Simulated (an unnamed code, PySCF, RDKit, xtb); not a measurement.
# Which structure has the formula AlSiNH5ClF+?, part 3 of 3

Only the formula AlSiNH5ClF+ is given (charge +1). Aim: find the structure of lowest free energy at 298.15 K, then its properties.

xtb, the unnamed code and PySCF; isolated molecules.

## 15. Density, orbitals and dipole (PBE0/def2-TZVPD)

Contents of input.yaml:

```yaml
crystal:
  periodic: [false, false, false]
  atoms:
    - {symbol: Al, position_ang: [-1.243284, -0.747540, -1.245417]}
    - {symbol: Cl, position_ang: [-0.610886, -1.112803, -3.150354]}
    - {symbol: F, position_ang: [-2.519051, -1.196837, -0.324845]}
    - {symbol: N, position_ang: [-0.159298, 0.511331, -0.276532]}
    - {symbol: Si, position_ang: [0.160697, 2.153678, -1.166962]}
    - {symbol: H, position_ang: [-0.616571, 0.695010, 0.630518]}
    - {symbol: H, position_ang: [0.753524, 0.101112, -0.026361]}
    - {symbol: H, position_ang: [1.162894, 1.801165, -2.194254]}
    - {symbol: H, position_ang: [-1.178559, 2.478080, -1.714719]}
    - {symbol: H, position_ang: [0.629200, 3.078366, -0.112635]}
basis:
  gaussian: {orbitals: def2-TZVPD}
total_charge: 1
hamiltonian: {xc: {name: PBE0}}
output: {forces: true, orbitals: {seedname: orbitals}}
```

Launch:

```sh
$ dft run input.yaml --threads 2 --pin off --max-ram 4350MiB --events-out events.jsonl --progress --plain --runs-dir runs
```

The program printed (excerpt; [...] marks lines left out):

```text
Warning: RAYON_NUM_THREADS=2 ignored (pool sized by the plan → 2); use --threads N
Functional definition: PBE0
  name "PBE0"
[...]
1529 factors; their error is unknown
[...]
mean field -31271.62059594 eV, -1149.2108602349 hartree, gradient 1.8e-5 eV, S^2 0.000000; 0 other end points of the search recorded, 0 dependent functions left out
[...]
reference -31271.62064432 eV, -1149.2108620129 hartree; 32, 32 occupied and 222, 222 virtual orbitals, 1529 factors
[...]
Atom 5 at    -0.616571     0.695010     0.630518 Å, force     0.132367    -0.042060    -0.315614 eV/Å
Atom 6 at     0.753524     0.101112    -0.026361 Å, force    -0.294081     0.145580    -0.130316 eV/Å
Atom 7 at     1.162894     1.801165    -2.194254 Å, force    -0.068041     0.021966     0.082272 eV/Å
Atom 8 at    -1.178559     2.478080    -1.714719 Å, force     0.094059    -0.025764     0.036459 eV/Å
Atom 9 at     0.629200     3.078366    -0.112635 Å, force    -0.037018    -0.071539    -0.070289 eV/Å
Dipole moment:     0.663925     0.648400     0.657849 e Å
```

Wall time 11 s (2 threads of Intel Xeon 6975P-C (Granite Rapids), shared host); peak memory 0.86 GiB.

## 16. Frequencies after a tight-binding relaxation (GFN2-xTB)

Contents of start.xyz:

```xyz
10
c894d
Al    -1.243284    -0.747540    -1.245417
Cl    -0.610886    -1.112803    -3.150354
F     -2.519051    -1.196837    -0.324845
N     -0.159298     0.511331    -0.276532
Si     0.160697     2.153678    -1.166962
H     -0.616571     0.695010     0.630518
H      0.753524     0.101112    -0.026361
H      1.162894     1.801165    -2.194254
H     -1.178559     2.478080    -1.714719
H      0.629200     3.078366    -0.112635
```

Launch:

```sh
$ xtb start.xyz --gfn 2 --ohess tight --chrg 1
```

The program printed (excerpt; [...] marks lines left out):

```text
[...]
         ::                     SUMMARY                     ::
         :::::::::::::::::::::::::::::::::::::::::::::::::::::
         :: total energy             -17.323376426650 Eh    ::
         :: gradient norm              0.000263179797 Eh/a0 ::
         :: HOMO-LUMO gap              4.162572702979 eV    ::
         ::.................................................::
         :: SCC energy               -17.424658487033 Eh    ::
         :: -> isotropic ES            0.152762007125 Eh    ::
         :: -> anisotropic ES         -0.005512311599 Eh    ::
         :: -> anisotropic XC         -0.015455570077 Eh    ::
         :: -> dispersion             -0.005576708623 Eh    ::
         :: repulsion energy           0.101282060383 Eh    ::
         :: add. restraining           0.000000000000 Eh    ::
         :: total charge               1.000000000000 e     ::
         :::::::::::::::::::::::::::::::::::::::::::::::::::::
[...]
          | TOTAL ENERGY              -17.323376426681 Eh   |
          | TOTAL ENTHALPY            -17.259798975712 Eh   |
          | TOTAL FREE ENERGY         -17.303403271102 Eh   |
          | GRADIENT NORM               0.000263213754 Eh/α |
[...]
```

## 17. Electronic excitations (TD-B3LYP/def2-SVPD)

An in-house driver calls PySCF's response routines at TD-B3LYP/def2-SVPD; it has no typed input.

The program printed:

```text
coarse grid: 10120 points
cycle   1  E = -1149.0718386663  dE =  3.951e-01  |g| = 6.633e-01  |ddm| = 3.899e+00
cycle   2  E = -1148.8875960266  dE =  1.842e-01  |g| = 1.254e+00  |ddm| = 1.847e+00
cycle   3  E = -1149.1662372258  dE = -2.786e-01  |g| = 1.199e-01  |ddm| = 1.067e+00
cycle   4  E = -1149.1690947010  dE = -2.857e-03  |g| = 4.722e-02  |ddm| = 1.874e-01
cycle   5  E = -1149.1696042877  dE = -5.096e-04  |g| = 8.535e-03  |ddm| = 7.080e-02
cycle   6  E = -1149.1696207098  dE = -1.642e-05  |g| = 3.779e-03  |ddm| = 1.833e-02
cycle   7  E = -1149.1696239467  dE = -3.237e-06  |g| = 7.507e-04  |ddm| = 5.398e-03
final grid: 85024 points
cycle   8  E = -1149.2998759814  dE = -1.530e-05  |g| = 4.739e-03  |ddm| = 3.577e-02
cycle   9  E = -1149.2998689136  dE =  7.068e-06  |g| = 7.811e-03  |ddm| = 1.167e-02
cycle  10  E = -1149.2998802692  dE = -1.136e-05  |g| = 4.162e-04  |ddm| = 7.195e-03
cycle  11  E = -1149.2998803031  dE = -3.393e-08  |g| = 1.671e-04  |ddm| = 7.452e-04
cycle  12  E = -1149.2998803080  dE = -4.889e-09  |g| = 5.333e-05  |ddm| = 2.154e-04
cycle  13  E = -1149.2998803086  dE = -6.248e-10  |g| = 7.030e-06  |ddm| = 6.850e-05
converged SCF energy = -1149.2998803086

Static polarisability (au): isotropic 63.076, principal 54.680 64.046 70.503

Singlet excitations
state   eV       nm        f      main configurations
  1   6.4221    193.1   0.02313   H->L 0.98
  2   6.5429    189.5   0.02158   H-1->L 0.98
  3   6.9907    177.4   0.00076   H->L+1 0.98
  4   7.3458    168.8   0.00482   H-2->L 0.67, H-1->L+1 0.26
  5   7.4447    166.5   0.02040   H-1->L+1 0.55, H-2->L 0.29
  6   7.5015    165.3   0.00874   H-3->L 0.89
  7   8.1295    152.5   0.08419   H-4->L 0.49, H->L+2 0.26, H-2->L+1 0.17
  8   8.1879    151.4   0.01456   H-2->L+1 0.67, H->L+2 0.14

Triplet excitations (Tamm-Dancoff, eV): 6.1676 6.2361 6.7514
```

The roots found:

```
excited state  energy (eV)  strength
            1        6.422    0.0231
            2        6.543    0.0216
            3        6.991    0.0008
            4        7.346    0.0048
            5        7.445    0.0204
            6        7.502    0.0087
            7        8.130    0.0842
            8        8.188    0.0146
```

## 18. NMR shieldings (GIAO PBE0/pcSseg-1)

An in-house driver calls PySCF's response routines at GIAO PBE0/pcSseg-1; it has no typed input.

The program printed:

```text
coarse grid: 10120 points
cycle   1  E = -1148.9260129268  dE =  4.159e-01  |g| = 6.674e-01  |ddm| = 2.851e+00
cycle   2  E = -1148.8059051749  dE =  1.201e-01  |g| = 1.136e+00  |ddm| = 1.300e+00
cycle   3  E = -1149.0166884932  dE = -2.108e-01  |g| = 9.839e-02  |ddm| = 7.384e-01
cycle   4  E = -1149.0184974172  dE = -1.809e-03  |g| = 3.911e-02  |ddm| = 1.185e-01
cycle   5  E = -1149.0188001865  dE = -3.028e-04  |g| = 6.593e-03  |ddm| = 3.411e-02
cycle   6  E = -1149.0188072285  dE = -7.042e-06  |g| = 3.025e-03  |ddm| = 7.106e-03
final grid: 85024 points
cycle   7  E = -1149.0476021907  dE = -1.803e-05  |g| = 9.489e-03  |ddm| = 1.331e-02
cycle   8  E = -1149.0475824069  dE =  1.978e-05  |g| = 1.366e-02  |ddm| = 1.323e-02
cycle   9  E = -1149.0476201657  dE = -3.776e-05  |g| = 6.828e-04  |ddm| = 7.853e-03
cycle  10  E = -1149.0476202135  dE = -4.780e-08  |g| = 2.991e-04  |ddm| = 5.842e-04
cycle  11  E = -1149.0476202270  dE = -1.351e-08  |g| = 4.890e-05  |ddm| = 1.806e-04
cycle  12  E = -1149.0476202274  dE = -3.729e-10  |g| = 1.708e-05  |ddm| = 5.278e-05
converged SCF energy = -1149.0476202274

GIAO shielding tensors (ppm)
atom      isotropic    diamagn.    paramagn.     s11        s22        s33       span
  0 Al     456.342     794.457    -338.115    388.408    399.466    581.153    192.745
  1 Cl     961.022    1148.096    -187.074    870.604    922.235   1090.225    219.621
  2 F      325.926     466.302    -140.376    247.536    305.578    424.664    177.128
  3 N      242.735     325.949     -83.214    227.688    240.791    259.726     32.038
  4 Si     374.500     876.928    -502.428    341.486    363.319    418.695     77.209
  5 H       28.900      32.494      -3.594     21.438     24.601     40.661     19.224
  6 H       29.032      33.444      -4.411     22.931     24.191     39.974     17.043
  7 H       26.019      26.867      -0.848     22.274     25.524     30.259      7.985
  8 H       26.260      26.531      -0.272     22.590     25.538     30.651      8.061
  9 H       25.932      26.311      -0.379     22.207     23.973     31.617      9.410
```

Isotropic shieldings (absolute, not shifts):

```csv
atoms,shielding (ppm)
Al1,456.3
Cl2,961.0
F3,325.9
N4,242.7
Si5,374.5
H6,28.90
H7,29.03
H8,26.02
H9,26.26
H10,25.93
```

## 19. One electron fewer at the same geometry (PBE0/def2-TZVPD)

Contents of input.yaml:

```yaml
crystal:
  periodic: [false, false, false]
  atoms:
    - symbol: Al
      position_ang: [-1.243284, -0.747540, -1.245417]
    - symbol: Cl
      position_ang: [-0.610886, -1.112803, -3.150354]
    - symbol: F
      position_ang: [-2.519051, -1.196837, -0.324845]
    - symbol: "N"
      position_ang: [-0.159298, 0.511331, -0.276532]
    - symbol: Si
      position_ang: [0.160697, 2.153678, -1.166962]
    - symbol: H
      position_ang: [-0.616571, 0.695010, 0.630518]
    - symbol: H
      position_ang: [0.753524, 0.101112, -0.026361]
    - symbol: H
      position_ang: [1.162894, 1.801165, -2.194254]
    - symbol: H
      position_ang: [-1.178559, 2.478080, -1.714719]
    - symbol: H
      position_ang: [0.629200, 3.078366, -0.112635]
basis:
  gaussian:
    orbitals: def2-TZVPD
hamiltonian:
  xc: {name: PBE0}
total_charge: 2
magnetization:
  spin_polarized: true
  initial_magnetization: 1
```

Launch:

```sh
$ dft run input.yaml --threads 2 --pin off --max-ram 4350MiB --events-out events.jsonl --progress --plain --runs-dir runs
```

The program printed (excerpt; [...] marks lines left out):

```text
Warning: RAYON_NUM_THREADS=2 ignored (pool sized by the plan → 2); use --threads N
Functional definition: PBE0
  name "PBE0"
[...]
1529 factors; their error is unknown
[...]
mean field -31255.04236971 eV, -1148.6016216584 hartree, gradient 6.5e-6 eV, S^2 0.756719; 8 other end points of the search recorded, 0 dependent functions left out
reference -31255.04241048 eV, -1148.6016231566 hartree; 32, 31 occupied and 222, 223 virtual orbitals, 1529 factors
Total energy: -31255.04241048 eV, -1148.6016231566 hartree
```

Run time: 86 s. Hardware: 2 threads of Intel Xeon 6975P-C (Granite Rapids), shared host; peak memory 1.5 GiB.

Difference from the parent: 16.58 eV.

## 20. One electron more at the same geometry (PBE0/def2-TZVPD)

Contents of input.yaml:

```yaml
crystal:
  periodic: [false, false, false]
  atoms:
    - {symbol: Al, position_ang: [-1.243284, -0.747540, -1.245417]}
    - {symbol: Cl, position_ang: [-0.610886, -1.112803, -3.150354]}
    - {symbol: F, position_ang: [-2.519051, -1.196837, -0.324845]}
    - {symbol: "N", position_ang: [-0.159298, 0.511331, -0.276532]}
    - {symbol: Si, position_ang: [0.160697, 2.153678, -1.166962]}
    - {symbol: H, position_ang: [-0.616571, 0.695010, 0.630518]}
    - {symbol: H, position_ang: [0.753524, 0.101112, -0.026361]}
    - {symbol: H, position_ang: [1.162894, 1.801165, -2.194254]}
    - {symbol: H, position_ang: [-1.178559, 2.478080, -1.714719]}
    - {symbol: H, position_ang: [0.629200, 3.078366, -0.112635]}
basis:
  gaussian:
    orbitals: def2-TZVPD
magnetization:
  spin_polarized: true
  initial_magnetization: 1
hamiltonian:
  xc: {name: PBE0}
scf:
  lower_state_search: off
```

Launch:

```sh
$ dft run input.yaml --threads 2 --pin off --max-ram 4350MiB --events-out events.jsonl --progress --plain --runs-dir runs
```

The program printed (excerpt; [...] marks lines left out):

```text
Warning: RAYON_NUM_THREADS=2 ignored (pool sized by the plan → 2); use --threads N
Functional definition: PBE0
  name "PBE0"
[...]
1529 factors; their error is unknown
[...]
mean field -31276.48464086 eV, -1149.3896105887 hartree, gradient 6.1e-6 eV, S^2 0.752599; 0 other end points of the search recorded, 0 dependent functions left out
reference -31276.48469763 eV, -1149.3896126750 hartree; 33, 32 occupied and 221, 222 virtual orbitals, 1529 factors
Total energy: -31276.48469763 eV, -1149.3896126750 hartree
Checks for a lower state left out: stability, starts, cluster_reference, orbital_swaps, neighbouring_geometries, increment
```

It took 11 s on 2 threads of Intel Xeon 6975P-C (Granite Rapids), shared host; peak memory 0.93 GiB.

Parent less the species with the added electron: 4.86 eV.

## 21. The triplet at the same geometry (PBE0/def2-TZVPD)

Edit input.yaml of step 20 so:

```diff
@@ -6,3 +6,3 @@
     - {symbol: F, position_ang: [-2.519051, -1.196837, -0.324845]}
-    - {symbol: "N", position_ang: [-0.159298, 0.511331, -0.276532]}
+    - {symbol: N, position_ang: [-0.159298, 0.511331, -0.276532]}
     - {symbol: Si, position_ang: [0.160697, 2.153678, -1.166962]}
@@ -16,8 +16,7 @@
     orbitals: def2-TZVPD
+total_charge: 1
 magnetization:
   spin_polarized: true
-  initial_magnetization: 1
+  initial_magnetization: 2
 hamiltonian:
-  xc: {name: PBE0}
-scf:
-  lower_state_search: off
+  xc: pbe0
```

Launch:

```sh
$ dft run input.yaml --threads 2 --pin off --max-ram 4350MiB --events-out events.jsonl --progress --plain --runs-dir runs
```

The program printed (excerpt; [...] marks lines left out):

```text
Warning: RAYON_NUM_THREADS=2 ignored (pool sized by the plan → 2); use --threads N
Functional definition: PBE0
  name "PBE0"
[...]
1529 factors; their error is unknown
[...]
mean field -31264.91262771 eV, -1148.9643469495 hartree, gradient 9.6e-6 eV, S^2 2.005832; 10 other end points of the search recorded, 0 dependent functions left out
reference -31264.91269018 eV, -1148.9643492452 hartree; 33, 31 occupied and 221, 223 virtual orbitals, 1529 factors
Total energy: -31264.91269018 eV, -1148.9643492452 hartree
```

Run time: 93 s. Hardware: 2 threads of Intel Xeon 6975P-C (Granite Rapids), shared host; peak memory 1.5 GiB.

It lies 6.71 eV above the singlet.

## 22. What came out

This closing draws on all 3 parts.

| quantity | value |
| --- | --- |
| lowest structure found | [F][Al]([Cl])[NH2+][SiH3], singlet, C1 |
| next finalist | [F][Al]([Cl])[NH2+][SiH3], singlet, 2.2 kcal/mol higher in G |
| share at equilibrium, among the finalists | 96.3 % |
| funnel | 58 starts, 42 minima at GFN2-xTB, 19 screening runs, 2 rescued, 6 relaxed, 4 ranked |
| harmonic wavenumbers, lowest and highest (r2SCAN-D4/def2-SVP) | 24 and 3466 cm⁻¹ |
| rotational constants, same geometry | 0.09082, 0.05098, 0.03485 cm⁻¹ |
| HOMO energy (PBE0/def2-TZVPD) | -14.28 eV |
| LUMO energy (PBE0/def2-TZVPD) | -6.34 eV |
| HOMO–LUMO gap (PBE0/def2-TZVPD) | 7.94 eV |
| lowest excitation (TD-B3LYP/def2-SVPD) | 6.42 eV (f = 0.023) |
| strongest of the states computed, same level | 8.13 eV (f = 0.084) |
| lowest triplet excitation, same level, Tamm-Dancoff | 6.17 eV |
| vertical ionisation energy | 16.58 eV |
| vertical recombination energy (electron added) | 4.86 eV |
| vertical triplet less singlet | +6.71 eV |

**Reading.** The search ends on `[F][Al]([Cl])[NH2+][SiH3]`. The next finalist is drawn with the same bonds. r2SCAN-D4/def2-SVP and MP2/def2-SVP already put its bonding pattern lowest among the structures in one piece; GFN2-xTB favours the singlet [F][AlH]1[NH2][SiH2][Cl]1 ‡; HF/STO-3G, r2SCAN-D4/def2-SVP, relaxed and HF/def2-SVP favour the singlet [Cl][AlH]1[NH2][SiH2][F]1 ‡. 3 minima inside the window were never screened. Lowest found is not proven lowest: the search is finite, and each finalist counts with one conformer. Patterns outside the rules of the enumeration were met only by chance.

‡ marks the bonded skeleton alone, with all bonds drawn single: no Lewis structure was assigned that passes a check against the bond lengths.
